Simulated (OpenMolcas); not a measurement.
# A workflow on InCl2O (SMILES [O][In]([Cl])[Cl]), part 2 of 3

OpenMolcas 26.06.

**5. An energy scan at SC-NEVPT2(3,3)/ANO-RCC-VDZP (DKH2, RICD fitting, pt2 variant SC-NEVPT2) (run 4)**

Contents of step4.inp:

```
* Cl2InO NEVPT2
>>> COPY $CurrDir/step2.RasOrb $Project.RasOrb
>>> ForEach K in (1, 2, 3, 4, 5, 6, 7, 8, 9)
&gateway
coord
$CurrDir/point$K.xyz
basis
ANO-RCC-VDZP
group
NoSym
ricd
&seward
&rasscf
fileorb
$Project.RasOrb
spin
2
nactel
3 0 0
inactive
44
ras2
3
orblisting
Nothing
orbappear
Compact
&caspt2
sc-nevpt2
frozen
29
>>> EndDo
```

Launch:

```
$ export MOLCAS_MEM=1860
$ pymolcas step4.inp > step4.log
```

Log:

```text
--- Start Module: gateway ---

                                              &GATEWAY

                       available to each process: 1.9 GB of memory, 1 thread

++    Symmetry information:
      ---------------------

                    Character Table for C1

                             E
                    a        1  x, y, xy, Rz, z, xz, Ry, yz, Rx, I
--

++    Basis set information:
      ----------------------

      Basis set label: O.ANO-RCC...3S2P1D.

      Electronic valence basis set:
      ------------------
      Associated Effective Charge   8.000000 au
      Associated Actual Charge      8.000000 au
      Nuclear Model: Point charge

      Shell  nPrim  nBasis  Cartesian Spherical Contaminant
         s      14       3        X
         p       9       2        X
         d       4       1                 X

      Basis set label: IN.ANO-RCC...6S5P3D1F.

      Electronic valence basis set:
      ------------------
      Associated Effective Charge  49.000000 au
      Associated Actual Charge     49.000000 au
      Nuclear Model: Point charge

      Shell  nPrim  nBasis  Cartesian Spherical Contaminant
         s      22       6        X
         p      19       5        X
         d      13       3                 X
         f       5       1                 X

      Basis set label: CL.ANO-RCC...4S3P1D.

      Electronic valence basis set:
      ------------------
      Associated Effective Charge  17.000000 au
      Associated Actual Charge     17.000000 au
      Nuclear Model: Point charge

      Shell  nPrim  nBasis  Cartesian Spherical Contaminant
         s      17       4        X
         p      12       3        X
         d       5       1                 X
--

++    Molecular structure info:
      -------------------------

                    ************************************************
                    **** Cartesian Coordinates / bohr, angstrom ****
                    ************************************************

     Center  Label                x              y              z                     x              y              z
        1      O1               1.036908       1.727153       2.844051              0.548708       0.913970       1.505007
        2      IN2              0.059904       0.030236       0.085794              0.031700       0.016000       0.045400
        3      CL3              1.401421      -4.053463      -0.469030              0.741600      -2.145000      -0.248200
        4      CL4             -2.502186       1.993094      -2.806621             -1.324100       1.054700      -1.485200

                    ***************************************
                    *    InterNuclear Distances / bohr    *
                    ***************************************

               1 O1            2 IN2           3 CL3           4 CL4
    1 O1       0.000000
    2 IN2      3.382610        0.000000
    3 CL3      6.672697        4.334061        0.000000
    4 CL4      6.672781        4.333957        7.567254        0.000000

                    *******************************************
                    *    InterNuclear Distances / angstrom    *
                    *******************************************

               1 O1            2 IN2           3 CL3           4 CL4
    1 O1       0.000000
    2 IN2      1.790000        0.000000
    3 CL3      3.531039        2.293486        0.000000
    4 CL4      3.531084        2.293431        4.004418        0.000000
--

            Nuclear Potential Energy            579.24217080 au

--- Stop Module: gateway /rc=_RC_ALL_IS_WELL_ ---
--- Module gateway spent 8 seconds ---

--- Start Module: seward ---

                                              &SEWARD

                       available to each process: 1.9 GB of memory, 1 thread

               SEWARD will generate:
                  Multipole Moment integrals up to order  2
                  Kinetic Energy integrals
                  Nuclear Attraction integrals (point charge)
                  One-Electron Hamiltonian integrals
                  Velocity integrals
                  Relativistic Douglas-Kroll-Hess integrals:
                    - Parametrization         : EXP
                    - DKH order of Hamiltonian: 2
                    - DKH order of Properties : 0
                         - multipole moment operators
                         - electric potential operators
                         - contact operators
                  Orbital angular momentum around ( -0.0748  -0.2039  -0.2948 )
                  Velocity quadrupole around ( -0.0748  -0.2039  -0.2948 )
                  Atomic mean-field integrals
                  RI decomposed two-electron repulsion integrals stored Cholesky style
                   - acCD auxiliary basis
                   - CD Threshold:   1.00E-04

                   Integrals are discarded if absolute value <: 1.00E-14
                   Integral cutoff threshold is set to       <: 1.00E-16

            Nuclear Potential Energy            579.24217080 au

      Basis set specifications :
      Symmetry species         a
      Basis functions           93

--- Stop Module: seward /rc=_RC_ALL_IS_WELL_ ---
--- Module seward spent 4 seconds ---

--- Start Module: rasscf ---

                                              &RASSCF

                       available to each process: 1.9 GB of memory, 1 thread

      Header of the ONEINT file:
      --------------------------

      OrdInt status: non-squared

[... 77 lines left out ...]
                                         RASSCF iterations: Energy and convergence statistics
[... 23 lines left out ...]
      conf/sym  111     Coeff  Weight
[... 24 lines left out ...]
      Final state energy(ies):
[... 129 lines left out ...]
      Spin density orbitals for root   1 are written to the SPDORB.1 file
[... 93 lines left out ...]
      Reference energy:       -6873.9283578951
[... 16 lines left out ...]
      Total energy:           -6874.7229001892
[... 261 lines left out ...]
      Convergence after 13 iterations
[... 16 lines left out ...]
      Natural orbitals and occupation numbers for root  1
[... 23 lines left out ...]
::    RASSCF root number  1 Total energy:  -6873.95367745
[... 138 lines left out ...]
 ###    WARNING: User changed nr of frozen orbitals.                         ###
[... 84 lines left out ...]
      Total energy:           -6874.7474171560
[... 15 lines left out ...]
      Reference weight:           0.80533
[... 267 lines left out ...]
      Note: transformation to natural orbitals
[... 13 lines left out ...]
      *                                                    Final results                                                     *
[... 20 lines left out ...]
      Von Neumann Entropy (Root   1) =  0.70649
[... 183 lines left out ...]
      Imaginary shift                            0.00
[... 40 lines left out ...]
      Reference weight:           0.80293
[... 27 lines left out ...]
::    SC-NEVPT2 Root  1     Total energy:  -6874.73972212
[... 256 lines left out ...]
      printout of CI-coefficients larger than  0.05 for root  1
[... 14 lines left out ...]
++    Final optimization conditions:
[... 46 lines left out ...]
      Dipole Moment (debye):
[... 173 lines left out ...]
 Compute H0 matrices for state    1
[... 29 lines left out ...]
  FINAL SC-NEVPT2 RESULT:
[... 187 lines left out ...]
      Nuclear repulsion energy =  526.64980240
[... 90 lines left out ...]
      energy=   -6873.902463
[... 17 lines left out ...]
      RASSCF energy for state  1                  -6873.90246254
[... 139 lines left out ...]
      Natural orbitals for root   1 are written to the RASORB.1 file
[... 92 lines left out ...]
  FINAL PC-NEVPT2 RESULT:
[... 15 lines left out ...]
      Reference energy:       -6873.9024625429
[... 253 lines left out ...]
                                         RASSCF iterations: Energy and convergence statistics
[... 23 lines left out ...]
      conf/sym  111     Coeff  Weight
[... 26 lines left out ...]
      Final state energy(ies):
[... 130 lines left out ...]
      Spin density orbitals for root   1 are written to the SPDORB.1 file
[... 93 lines left out ...]
      Reference energy:       -6873.8909884267
[... 16 lines left out ...]
      Total energy:           -6874.6608371399
[... 261 lines left out ...]
      Convergence after 10 iterations
[... 18 lines left out ...]
      Natural orbitals and occupation numbers for root  1
[... 23 lines left out ...]
::    RASSCF root number  1 Total energy:  -6873.88781833
[... 139 lines left out ...]
 ###    WARNING: User changed nr of frozen orbitals.                         ###
[... 84 lines left out ...]
      Total energy:           -6874.6552692899
[... 15 lines left out ...]
      Reference weight:           0.80852
[... 267 lines left out ...]
      Note: transformation to natural orbitals
[... 14 lines left out ...]
      *                                                    Final results                                                     *
[... 20 lines left out ...]
      Von Neumann Entropy (Root   1) =  1.49840
[... 184 lines left out ...]
      Imaginary shift                            0.00
[... 40 lines left out ...]
      Reference weight:           0.80860
[... 27 lines left out ...]
::    SC-NEVPT2 Root  1     Total energy:  -6874.65356897
[... 257 lines left out ...]
      printout of CI-coefficients larger than  0.05 for root  1
[... 14 lines left out ...]
++    Final optimization conditions:
[... 46 lines left out ...]
      Dipole Moment (debye):
[... 77 lines left out ...]
      NBO located      1.014 non-bonded electrons on atom CL3
      NBO located      0.996 non-bonded electrons on atom CL3
      NBO located      1.000 non-bonded electrons on atom CL3
      NBO located      1.000 non-bonded electrons on atom CL3
      NBO located      1.000 non-bonded electrons on atom CL3
      NBO located      1.000 non-bonded electrons on atom CL3
      NBO located      1.000 non-bonded electrons on atom CL3
      NBO located      1.009 non-bonded electrons on atom CL4
      NBO located      1.000 non-bonded electrons on atom CL4
      NBO located      1.000 non-bonded electrons on atom CL4
      NBO located      1.000 non-bonded electrons on atom CL4
      NBO located      1.000 non-bonded electrons on atom CL4
      NBO located      1.000 non-bonded electrons on atom CL4
      The remaining    7.708 electrons are to be considered as diffuse
--

--

      Average orbitals are written to the RASORB file
      Natural orbitals for root   1 are written to the RASORB.1 file
      Spin density orbitals for root   1 are written to the SPDORB.1 file

--- Stop Module: rasscf /rc=_RC_ALL_IS_WELL_ ---
--- Module rasscf spent 2 seconds ---

--- Start Module: caspt2 ---

                                              &CASPT2

                       available to each process: 1.9 GB of memory, 1 thread

 ###############################################################################
 ###    WARNING: User changed nr of frozen orbitals.                         ###
 ###############################################################################

++    Wave function specifications:
      -----------------------------

      Number of closed shell electrons          30
      Number of electrons in active shells       3
      Max number of holes in RAS1 space          0
      Max number of electrons in RAS3 space      0
      Number of inactive orbitals               15
      Number of active orbitals                  3
      Number of secondary orbitals              46
      Spin quantum number                      0.5
      State symmetry                             1
      Number of CSFs                             8
      Number of CASSCF root(s) available         1
      NEVPT2 state passed to geometry opt.       1
      A file JOBMIX will be created
      This is a CASSCF or RASSCF reference function
--

++    Orbital specifications:
      -----------------------

      Symmetry species                           1
                                                 a
      Frozen orbitals                           29
      Inactive orbitals                         15
      Active orbitals                            3
      Secondary orbitals                        46
      Deleted orbitals                           0
      Number of basis functions                 93
--

++    NEVPT2 specifications:
      ----------------------

      Type of calculation                        SS-NEVPT2
      Internal contraction for energies          partially and strongly contracted
                                                 (PC-NEVPT2 and SC-NEVPT2)
      Denominator threshold for SC-NEVPT2        1.00E-09
      Fock operator                              state-specific
      0th-order Hamiltonian                      DYALL
      IPEA shift                                 0.00
      Real shift                                 0.00
      Imaginary shift                            0.00
      The input orbitals will be transformed to quasi-canonical
--

--------------------------------------------------------------------------------
 Estimated memory requirements:
  POLY3 :                   250248
  RHS:                      525824
  SIGMA :                   509440
  PRPCTL:                        0
 Available workspace:    232486968

++ NEVPT2 computation for group   1

********************************************************************************
 Multi-State initialization phase begins for group   1
--------------------------------------------------------------------------------
********************************************************************************
 Compute H0 matrices for state    1
--------------------------------------------------------------------------------
--------------------------------------------------------------------------------
 H0 matrices have been computed.

********************************************************************************
  NEVPT2 EQUATION SOLUTION
--------------------------------------------------------------------------------

  Total nr of NEVPT2 parameters:
   Before reduction:      389358
   After  reduction:      383277

 Variance of |WF0>:       3.1242885893
-----------------------------------------------------------------------------------------------------------------------------

  FINAL PC-NEVPT2 RESULT:

      Reference energy:       -6873.8871034818
      E2 (Non-variational):      -0.7658985852
      E2 (Variational):          -0.7658985852
      Total energy:           -6874.6530020670
      Residual norm:              0.0000000000
      Reference weight:           0.80864

      Contributions to the PC-NEVPT2 correlation energy
      Active & Virtual Only:         -0.0049665363
      One Inactive Excited:          -0.0975111279
      Two Inactive Excited:          -0.6634209210

  FINAL SC-NEVPT2 RESULT:

      Reference energy:       -6873.8871034818
      E2 (Non-variational):      -0.7658980369
      E2 (Variational):          -0.7658980369
      Total energy:           -6874.6530015187
      Residual norm:              0.0000000000
      Reference weight:           0.80864

      Contributions to the SC-NEVPT2 correlation energy
      Active & Virtual only:         -0.0049664929
      One Inactive Excited:          -0.0975106232
      Two Inactive Excited:          -0.6634209207

   (Skip denominator check etc. with SC-NEVPT2 wavefunction)

   (Skipping property calculation,
    use PROP keyword to activate)
--

  Total SC-NEVPT2 energies:
::    SC-NEVPT2 Root  1     Total energy:  -6874.65300152

  A NEW JOBIPH FILE NAMED 'JOBMIX' IS PREPARED.
********************************************************************************
--- Stop Module: caspt2 /rc=_RC_ALL_IS_WELL_ ---

>>> END FOREACH

.##################.
.# Happy landing! #.
.##################.

    Timing: Wall=159.63 User=147.22 System=12.10
```

Wall time 2.7 min (1 thread of Intel Xeon 6975P-C (Granite Rapids), shared host); peak memory 0.37 GiB.

The scan, from its lowest point:

| In2–O1 (Å) | energy (kJ/mol) |
| --- | --- |
| 1.790 | 62.2 |
| 1.989 | 0.0 |
| 2.188 | 18.0 |
| 2.487 | 91.1 |
| 2.885 | 177.7 |
| 3.382 | 225.2 |
| 3.979 | 239.9 |
| 4.775 | 244.2 |
| 5.968 | 245.7 |

[end of part 2 of 3]
